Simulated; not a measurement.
**Mg24H49 defect cell: single point**

The task, for Mg24H49 defect cell: 4 runs in a chain (single point).

Method: DFT PBE, scalar-relativistic, plane waves, PAW.

## Step 1: The structure to begin with

Symmetry: P1, No. 1, triclinic system. Conventional cell: a = 9.062 Å, b = 9.124 Å, c = 9.124 Å, α = 90.00°, β = 90.00°, γ = 90.00°. H (site symmetry 1) has 1 H at 1.04 Å as nearest neighbours. H (site symmetry 1) is surrounded by 3 Mg at 1.95 to 1.98 Å. Mg (site symmetry 1) has 5 H at 1.86 to 1.97 Å as nearest neighbours. Mg (site symmetry 1) has 6 H at 1.65 to 2.03 Å as nearest neighbours. Around H (site symmetry 1) lie 3 Mg at 1.96 to 1.98 Å. Around H (site symmetry 1) lie 3 Mg at 1.97 to 1.98 Å. H (site symmetry 1) is surrounded by 3 Mg at 1.91 to 2.03 Å.

As a file:

```xyz
73
Lattice="9.1236 0.0000 0.0000 0.0000 9.1236 0.0000 0.0000 0.0000 9.0615" Properties=species:S:1:pos:R:3 pbc="T T T"
H     1.3226    1.2836    1.0492
H     1.3954    1.3567    0.0118
H     0.8134    8.1042    1.4916
Mg    8.9864    8.9674    9.0538
Mg    2.4158    2.3958    1.5986
H     3.6770    0.9051    1.5010
H     3.1617    7.7309    0.0039
H     1.4352    1.4178    3.0790
H     0.8879    8.2170    7.5756
Mg    2.3413    2.3205    7.4820
Mg    4.5617    9.1132    9.0475
H     3.7076    0.8915    7.5289
H     8.1353    0.7994    1.4936
Mg    2.2738    6.8087    1.5085
Mg    0.0545    0.0307    2.9835
H     3.1860    3.1651    0.0094
H     3.1640    7.7330    3.0056
H     8.2397    0.8687    7.5749
H     0.9235    3.6508    1.5008
Mg    2.2885    6.8296    7.5468
Mg    4.5678    9.1105    3.0183
H     1.4047    5.9179    9.0465
H     7.6699    7.6512    9.0438
H     1.4113    1.3887    6.0234
H     3.2305    3.2092    3.0896
H     0.9119    3.6855    7.5292
H     5.4466    8.2166    1.5031
Mg    0.0310    0.0090    6.0376
H     7.7499    3.1430    0.0027
H     0.9000    8.2258    4.5199
H     5.9435    1.3810    9.0475
H     3.1757    7.7297    6.0416
Mg    2.2927    2.2721    4.5505
H     3.7022    0.8868    4.5301
H     1.4078    5.9181    3.0286
H     5.4506    8.1959    7.5493
H     7.7521    7.7313    3.0152
Mg    0.0100    4.5396    9.0472
Mg    4.5838    9.1066    6.0323
Mg    6.8331    2.2531    1.5084
H     3.6779    5.4366    1.5159
H     3.2097    3.1888    6.0133
H     8.2470    0.8771    4.5197
Mg    2.2841    6.8379    4.5278
H     7.7543    3.1438    3.0059
H     5.9422    1.3856    3.0279
H     5.4576    3.6554    1.5162
Mg    6.8511    2.2671    7.5469
Mg    4.5831    4.5605    0.0013
H     3.6853    5.4418    7.5474
Mg    6.8427    6.8207    1.5264
H     8.2397    5.4256    1.5036
Mg    0.0079    4.5462    3.0190
H     1.3918    5.9529    6.0378
H     0.9088    3.6823    4.5312
H     7.7511    7.7308    6.0587
H     5.4631    3.6632    7.5472
Mg    6.8166    6.7960    7.5329
H     8.2190    5.4315    7.5493
Mg    4.6080    4.5859    3.0337
H     5.4618    8.2100    4.5243
H     5.9505    5.9278    0.0103
H     7.7513    3.1549    6.0425
H     5.9760    1.3697    6.0371
Mg    0.0033    4.5633    6.0320
Mg    6.8607    2.2624    4.5277
H     3.6955    5.4657    4.5329
H     5.9729    5.9512    3.0285
Mg    4.5933    4.5715    6.0318
H     5.4875    3.6728    4.5328
Mg    6.8876    6.8667    4.5267
H     8.2314    5.4416    4.5240
H     5.9665    5.9453    6.0155
```

## Step 2: Single point: Mg24H49 defect cell, total moment held at 1 μB

It takes the final geometry of an earlier run: 1 atom is moved.

The input, input.yaml:

```yaml
crystal:
  lattice:
    - [9.1236, 0.0, 0.0]
    - [0.0, 9.1236, 0.0]
    - [0.0, 0.0, 9.0615]
  atoms:
    - { symbol: H, position: [0.1449647241, 0.1406941043, 0.1157911327], spin: 1.0 }
    - { symbol: H, position: [0.152944, 0.148707, 0.001307] }
    - { symbol: H, position: [0.089158, 0.888265, 0.164614] }
    - { symbol: Mg, position: [0.984959, 0.982879, 0.999147] }
    - { symbol: Mg, position: [0.264786, 0.262596, 0.176422] }
    - { symbol: H, position: [0.40302, 0.0992, 0.165641] }
    - { symbol: H, position: [0.346541, 0.84735, 0.00043] }
    - { symbol: H, position: [0.157301, 0.155398, 0.339784] }
    - { symbol: H, position: [0.097324, 0.900632, 0.836016] }
    - { symbol: Mg, position: [0.25662, 0.254342, 0.825688] }
    - { symbol: Mg, position: [0.499994, 0.998865, 0.998456] }
    - { symbol: H, position: [0.406378, 0.097711, 0.830867] }
    - { symbol: H, position: [0.891679, 0.087618, 0.164834] }
    - { symbol: Mg, position: [0.249225, 0.74627, 0.166469] }
    - { symbol: Mg, position: [0.005975, 0.003365, 0.32925] }
    - { symbol: H, position: [0.349204, 0.346914, 0.001036] }
    - { symbol: H, position: [0.346791, 0.847577, 0.331693] }
    - { symbol: H, position: [0.903122, 0.095211, 0.835938] }
    - { symbol: H, position: [0.101222, 0.40015, 0.165621] }
    - { symbol: Mg, position: [0.250831, 0.748563, 0.832845] }
    - { symbol: Mg, position: [0.500656, 0.998561, 0.333087] }
    - { symbol: H, position: [0.153967, 0.648641, 0.998342] }
    - { symbol: H, position: [0.840662, 0.838618, 0.998044] }
    - { symbol: H, position: [0.154684, 0.152208, 0.66472] }
    - { symbol: H, position: [0.35408, 0.351744, 0.34096] }
    - { symbol: H, position: [0.099954, 0.403955, 0.830905] }
    - { symbol: H, position: [0.59698, 0.900589, 0.165875] }
    - { symbol: Mg, position: [0.003394, 0.000984, 0.666294] }
    - { symbol: H, position: [0.849437, 0.344491, 0.000297] }
    - { symbol: H, position: [0.098642, 0.901598, 0.498807] }
    - { symbol: H, position: [0.65144, 0.151363, 0.99846] }
    - { symbol: H, position: [0.348079, 0.847219, 0.66673] }
    - { symbol: Mg, position: [0.251298, 0.249035, 0.502179] }
    - { symbol: H, position: [0.405788, 0.097196, 0.499928] }
    - { symbol: H, position: [0.154304, 0.648659, 0.334227] }
    - { symbol: H, position: [0.597422, 0.898321, 0.833115] }
    - { symbol: H, position: [0.849677, 0.847396, 0.332746] }
    - { symbol: Mg, position: [0.001097, 0.497565, 0.998426] }
    - { symbol: Mg, position: [0.502408, 0.998142, 0.665703] }
    - { symbol: Mg, position: [0.748951, 0.246956, 0.166468] }
    - { symbol: H, position: [0.403118, 0.595881, 0.16729] }
    - { symbol: H, position: [0.351801, 0.349509, 0.66361] }
    - { symbol: H, position: [0.903917, 0.096134, 0.498778] }
    - { symbol: Mg, position: [0.250353, 0.749472, 0.499679] }
    - { symbol: H, position: [0.849917, 0.344582, 0.331719] }
    - { symbol: H, position: [0.651303, 0.151865, 0.334152] }
    - { symbol: H, position: [0.598187, 0.400654, 0.167327] }
    - { symbol: Mg, position: [0.750919, 0.248489, 0.832857] }
    - { symbol: Mg, position: [0.502331, 0.499862, 0.000145] }
    - { symbol: H, position: [0.403932, 0.596448, 0.832905] }
    - { symbol: Mg, position: [0.749997, 0.747588, 0.16845] }
    - { symbol: H, position: [0.903116, 0.59468, 0.165928] }
    - { symbol: Mg, position: [0.000864, 0.498285, 0.333163] }
    - { symbol: H, position: [0.152554, 0.652468, 0.666313] }
    - { symbol: H, position: [0.099612, 0.403602, 0.500053] }
    - { symbol: H, position: [0.849567, 0.847341, 0.668616] }
    - { symbol: H, position: [0.598784, 0.401513, 0.832891] }
    - { symbol: Mg, position: [0.747143, 0.744879, 0.831309] }
    - { symbol: H, position: [0.900849, 0.595329, 0.833115] }
    - { symbol: Mg, position: [0.505069, 0.502639, 0.334792] }
    - { symbol: H, position: [0.598646, 0.899868, 0.499293] }
    - { symbol: H, position: [0.652212, 0.649725, 0.00114] }
    - { symbol: H, position: [0.849591, 0.345798, 0.666827] }
    - { symbol: H, position: [0.65501, 0.150127, 0.666236] }
    - { symbol: Mg, position: [0.000366, 0.500166, 0.665673] }
    - { symbol: Mg, position: [0.751971, 0.247974, 0.499661] }
    - { symbol: H, position: [0.405046, 0.599071, 0.500238] }
    - { symbol: H, position: [0.65467, 0.652285, 0.334215] }
    - { symbol: Mg, position: [0.503454, 0.501061, 0.665649] }
    - { symbol: H, position: [0.601458, 0.402557, 0.500228] }
    - { symbol: Mg, position: [0.754921, 0.752636, 0.499558] }
    - { symbol: H, position: [0.902214, 0.596428, 0.499257] }
    - { symbol: H, position: [0.65396, 0.651643, 0.663852] }
magnetization:
  spin_polarized: true
  initial_magnetization: 1
  spin_locking: { lock_magnetization: hard }
scf:
  occupations: { method: fixed }
output:
  forces: true
  stress: false
  efg: {}
kpoints:
  mp_grid: { grid: [2, 2, 2], shift: [0.5, 0.5, 0.5] }
hamiltonian:
  xc: pbe
```

Started as:

```
> dft run input.yaml --threads 8 --pin off --max-ram 16384MiB --backend cpu --events-out ev --progress --plain --runs-dir out
```

The program printed, shortened:

```text
Warning: RAYON_NUM_THREADS=8 ignored (pool sized by the plan → 8); use --threads N
[...]
Pseudopotentials: kind: paw
Pseudopotential: H, paw, valence charge 1, recommended cutoff 420 eV (normal), H.paw
Pseudopotential: Mg, paw, valence charge 10, recommended cutoff 420 eV (normal), Mg.paw
Functional definition: PBE
[...]
Crystal: 73 atoms, lattice volume = 754.280 Å³
Basis set: ecut = 420 eV, 14747 PW (Γ), exchange–correlation on 128×128×128 points (8 copies of the dense FFT grid, shifted against one another)
Bands: 218, of which v1, the nominal top of the filled ones, is band 145 counted from 1 (144 counted from 0)
Symmetry: 1 space group operations
Space group: P1 (ITA 1), of the structure as read, at distance tolerance 9.1e-5 Å
Magnetic group: BNS 1.1 (UNI 1), of the structure as read, at distance tolerance 9.1e-5 Å
k-points: 4 of 8 (time reversal used)
[...]
Starting moments: Σ|m| = 1 μB on 1 of 73 sites
[...]
SCF iter   1: F=—  HF=-46974.543650 eV  |F-HF|=—  |Δ(HF+E_count)|=         —  Δρ=4.11e-2 (↑4.08e-2 ↓4.11e-2)  dr2=4.52e1  dr2_m=1.03e-1  M=1.000 μB ∫|m|=1.013 μB  β_m=0.30  ethr=3.10e-3  ⟨swp⟩=5.1  Hψ=5405  notcnv=0  defer=554
[...]
spin=Collinear: Resta preconditioning applied to the charge; magnetization (m = ρ↑ − ρ↓) channel mixes plain (no charge-response kernel on spin).
[...]
            electrostatic potential = -38.786117 V   contact ρ = 2.953958 e/Å³   contact ρ_s (e/Å³): all electrons +0.002235, valence +0.002234
[...]
            electrostatic potential = -38.796974 V   contact ρ = 2.958885 e/Å³   contact ρ_s (e/Å³): all electrons +0.000603, valence +0.000599
[...]
            electrostatic potential = -1096.994002 V   contact ρ = 7797.125844 e/Å³   contact ρ_s (e/Å³): all electrons +0.051478, valence +0.051904
[...]
            electrostatic potential = -1096.961953 V   contact ρ = 7797.114650 e/Å³   contact ρ_s (e/Å³): all electrons +0.041757, valence +0.041355
[...]
            electrostatic potential = -38.787876 V   contact ρ = 2.959061 e/Å³   contact ρ_s (e/Å³): all electrons -0.000129, valence -0.000130
[...]
            electrostatic potential = -38.753352 V   contact ρ = 2.978868 e/Å³   contact ρ_s (e/Å³): all electrons +0.000841, valence +0.000839
[...]
            electrostatic potential = -1096.937700 V   contact ρ = 7797.135004 e/Å³   contact ρ_s (e/Å³): all electrons +0.021337, valence +0.021187
[...]
            electrostatic potential = -38.787704 V   contact ρ = 2.958864 e/Å³   contact ρ_s (e/Å³): all electrons -0.000121, valence -0.000122
[...]
            electrostatic potential = -1096.975892 V   contact ρ = 7797.143414 e/Å³   contact ρ_s (e/Å³): all electrons +0.038603, valence +0.038465
[...]
            electrostatic potential = -38.788986 V   contact ρ = 2.960942 e/Å³   contact ρ_s (e/Å³): all electrons +0.001710, valence +0.001708
[...]
            electrostatic potential = -38.756307 V   contact ρ = 2.975915 e/Å³   contact ρ_s (e/Å³): all electrons +0.001339, valence +0.001337
```

Wall time 16 s (8 threads of Intel Xeon Platinum 8488C (Sapphire Rapids), shared host); peak memory 5 GiB.

## Step 3: Single point

It takes the final geometry of an earlier run: 1 atom is moved.

input.yaml: that of step 2 with these lines changed.

```diff
@@ -6,3 +6,3 @@
   atoms:
-    - { symbol: H, position: [0.1449647241, 0.1406941043, 0.1157911327], spin: 1.0 }
+    - { symbol: H, position: [0.134239362, 0.1299235522, 0.1094820664], spin: 1.0 }
     - { symbol: H, position: [0.152944, 0.148707, 0.001307] }
```

Started as:

```
> dft run input.yaml --threads 8 --pin off --max-ram 16384MiB --backend cpu --events-out ev --progress --plain --runs-dir out
```

The program printed, shortened:

```text
Warning: RAYON_NUM_THREADS=8 ignored (pool sized by the plan → 8); use --threads N
[...]
Pseudopotentials: kind: paw
Pseudopotential: H, paw, valence charge 1, recommended cutoff 420 eV (normal), H.paw
Pseudopotential: Mg, paw, valence charge 10, recommended cutoff 420 eV (normal), Mg.paw
Functional definition: PBE
[...]
Crystal: 73 atoms, lattice volume = 754.280 Å³
Basis set: ecut = 420 eV, 14747 PW (Γ), exchange–correlation on 128×128×128 points (8 copies of the dense FFT grid, shifted against one another)
Bands: 218, of which v1, the nominal top of the filled ones, is band 145 counted from 1 (144 counted from 0)
Symmetry: 1 space group operations
Space group: P1 (ITA 1), of the structure as read, at distance tolerance 9.1e-5 Å
Magnetic group: BNS 1.1 (UNI 1), of the structure as read, at distance tolerance 9.1e-5 Å
k-points: 4 of 8 (time reversal used)
[...]
Starting moments: Σ|m| = 1 μB on 1 of 73 sites
[...]
            electrostatic potential = -38.791500 V   contact ρ = 2.958932 e/Å³   contact ρ_s (e/Å³): all electrons -0.000190, valence -0.000191
[...]
            electrostatic potential = -38.758802 V   contact ρ = 2.978770 e/Å³   contact ρ_s (e/Å³): all electrons +0.001002, valence +0.001001
[...]
            electrostatic potential = -1096.944025 V   contact ρ = 7797.137684 e/Å³   contact ρ_s (e/Å³): all electrons +0.027627, valence +0.027435
[...]
            electrostatic potential = -38.791332 V   contact ρ = 2.958736 e/Å³   contact ρ_s (e/Å³): all electrons -0.000179, valence -0.000180
[...]
            electrostatic potential = -1096.983447 V   contact ρ = 7797.143984 e/Å³   contact ρ_s (e/Å³): all electrons +0.042040, valence +0.041951
[...]
            electrostatic potential = -38.793564 V   contact ρ = 2.960856 e/Å³   contact ρ_s (e/Å³): all electrons +0.001691, valence +0.001689
[...]
            electrostatic potential = -38.761572 V   contact ρ = 2.975798 e/Å³   contact ρ_s (e/Å³): all electrons +0.001382, valence +0.001380
```

It took 17 s on 8 threads of Intel Xeon Platinum 8488C (Sapphire Rapids), shared host; peak memory 4.9 GiB.

## Step 4: Single point

It takes the final geometry of an earlier run: 1 atom is moved.

input.yaml: that of step 3 with these lines changed.

```diff
@@ -6,3 +6,3 @@
   atoms:
-    - { symbol: H, position: [0.134239362, 0.1299235522, 0.1094820664], spin: 1.0 }
+    - { symbol: H, position: [0.112788638, 0.1083824478, 0.0968639336], spin: 1.0 }
     - { symbol: H, position: [0.152944, 0.148707, 0.001307] }
```

Started as:

```
> dft run input.yaml --threads 8 --pin off --max-ram 16384MiB --backend cpu --events-out ev --progress --plain --runs-dir out
```

The program printed, shortened:

```text
Warning: RAYON_NUM_THREADS=8 ignored (pool sized by the plan → 8); use --threads N
[...]
Pseudopotentials: kind: paw
Pseudopotential: H, paw, valence charge 1, recommended cutoff 420 eV (normal), H.paw
Pseudopotential: Mg, paw, valence charge 10, recommended cutoff 420 eV (normal), Mg.paw
Functional definition: PBE
[...]
Crystal: 73 atoms, lattice volume = 754.280 Å³
Basis set: ecut = 420 eV, 14747 PW (Γ), exchange–correlation on 128×128×128 points (8 copies of the dense FFT grid, shifted against one another)
Bands: 218, of which v1, the nominal top of the filled ones, is band 145 counted from 1 (144 counted from 0)
Symmetry: 1 space group operations
Space group: P1 (ITA 1), of the structure as read, at distance tolerance 9.1e-5 Å
Magnetic group: BNS 1.1 (UNI 1), of the structure as read, at distance tolerance 9.1e-5 Å
k-points: 4 of 8 (time reversal used)
[...]
Starting moments: Σ|m| = 1 μB on 1 of 73 sites
[...]
            electrostatic potential = -38.793924 V   contact ρ = 2.958825 e/Å³   contact ρ_s (e/Å³): all electrons -0.000084, valence -0.000086
[...]
            electrostatic potential = -38.768299 V   contact ρ = 2.978702 e/Å³   contact ρ_s (e/Å³): all electrons +0.001610, valence +0.001608
[...]
            electrostatic potential = -1096.952718 V   contact ρ = 7797.145332 e/Å³   contact ρ_s (e/Å³): all electrons +0.040862, valence +0.040545
[...]
            electrostatic potential = -38.793730 V   contact ρ = 2.958632 e/Å³   contact ρ_s (e/Å³): all electrons -0.000070, valence -0.000072
[...]
            electrostatic potential = -1096.989533 V   contact ρ = 7797.141086 e/Å³   contact ρ_s (e/Å³): all electrons +0.041114, valence +0.041165
[...]
            electrostatic potential = -38.793609 V   contact ρ = 2.960845 e/Å³   contact ρ_s (e/Å³): all electrons +0.001699, valence +0.001697
[...]
            electrostatic potential = -38.764778 V   contact ρ = 2.975835 e/Å³   contact ρ_s (e/Å³): all electrons +0.001448, valence +0.001446
```

Wall time 19 s (8 threads of Intel Xeon Platinum 8488C (Sapphire Rapids), shared host); peak memory 4.9 GiB.

## Step 5: Single point

It takes the final geometry of an earlier run: 1 atom is moved.

input.yaml: that of step 4 with these lines changed.

```diff
@@ -6,3 +6,3 @@
   atoms:
-    - { symbol: H, position: [0.112788638, 0.1083824478, 0.0968639336], spin: 1.0 }
+    - { symbol: H, position: [0.1020632759, 0.0976118957, 0.0905548673], spin: 1.0 }
     - { symbol: H, position: [0.152944, 0.148707, 0.001307] }
```

Started as:

```
> dft run input.yaml --threads 8 --pin off --max-ram 16384MiB --backend cpu --events-out ev --progress --plain --runs-dir out
```

The program printed, shortened:

```text
Warning: RAYON_NUM_THREADS=8 ignored (pool sized by the plan → 8); use --threads N
[...]
Pseudopotentials: kind: paw
Pseudopotential: H, paw, valence charge 1, recommended cutoff 420 eV (normal), H.paw
Pseudopotential: Mg, paw, valence charge 10, recommended cutoff 420 eV (normal), Mg.paw
Functional definition: PBE
[...]
Crystal: 73 atoms, lattice volume = 754.280 Å³
Basis set: ecut = 420 eV, 14747 PW (Γ), exchange–correlation on 128×128×128 points (8 copies of the dense FFT grid, shifted against one another)
Bands: 218, of which v1, the nominal top of the filled ones, is band 145 counted from 1 (144 counted from 0)
Symmetry: 1 space group operations
Space group: P1 (ITA 1), of the structure as read, at distance tolerance 9.1e-5 Å
Magnetic group: BNS 1.1 (UNI 1), of the structure as read, at distance tolerance 9.1e-5 Å
k-points: 4 of 8 (time reversal used)
[...]
Starting moments: Σ|m| = 1 μB on 1 of 73 sites
[...]
            electrostatic potential = -38.792040 V   contact ρ = 2.958884 e/Å³   contact ρ_s (e/Å³): all electrons +0.000128, valence +0.000126
[...]
            electrostatic potential = -38.770066 V   contact ρ = 2.978749 e/Å³   contact ρ_s (e/Å³): all electrons +0.002019, valence +0.002017
[...]
            electrostatic potential = -1096.952408 V   contact ρ = 7797.147908 e/Å³   contact ρ_s (e/Å³): all electrons +0.044749, valence +0.044369
[...]
            electrostatic potential = -38.791808 V   contact ρ = 2.958693 e/Å³   contact ρ_s (e/Å³): all electrons +0.000139, valence +0.000137
[...]
            electrostatic potential = -1096.987476 V   contact ρ = 7797.137976 e/Å³   contact ρ_s (e/Å³): all electrons +0.036816, valence +0.036937
[...]
            electrostatic potential = -38.789368 V   contact ρ = 2.960915 e/Å³   contact ρ_s (e/Å³): all electrons +0.001702, valence +0.001700
[...]
            electrostatic potential = -38.761989 V   contact ρ = 2.975975 e/Å³   contact ρ_s (e/Å³): all electrons +0.001469, valence +0.001467
```

Run time: 19 s. Hardware: 8 threads of Intel Xeon Platinum 8488C (Sapphire Rapids), shared host; peak memory 5 GiB.

## Step 6: Results

| step | energy above the lowest (eV) | gap on the mesh (eV) | moment (μB/cell) | largest site moment (μB) | time |
| --- | --- | --- | --- | --- | --- |
| 2 | 0.196 | n/a | 1.00 | 0.09 | 16 s |
| 3 | 0.006 | n/a | 1.00 | 0.08 | 17 s |
| 4 | 0.000 | n/a | 1.00 | 0.08 | 19 s |
| 5 | 0.159 | n/a | 1.00 | 0.09 | 19 s |

In words: Other magnetic orders or occupations could lie lower; they were not searched in full.
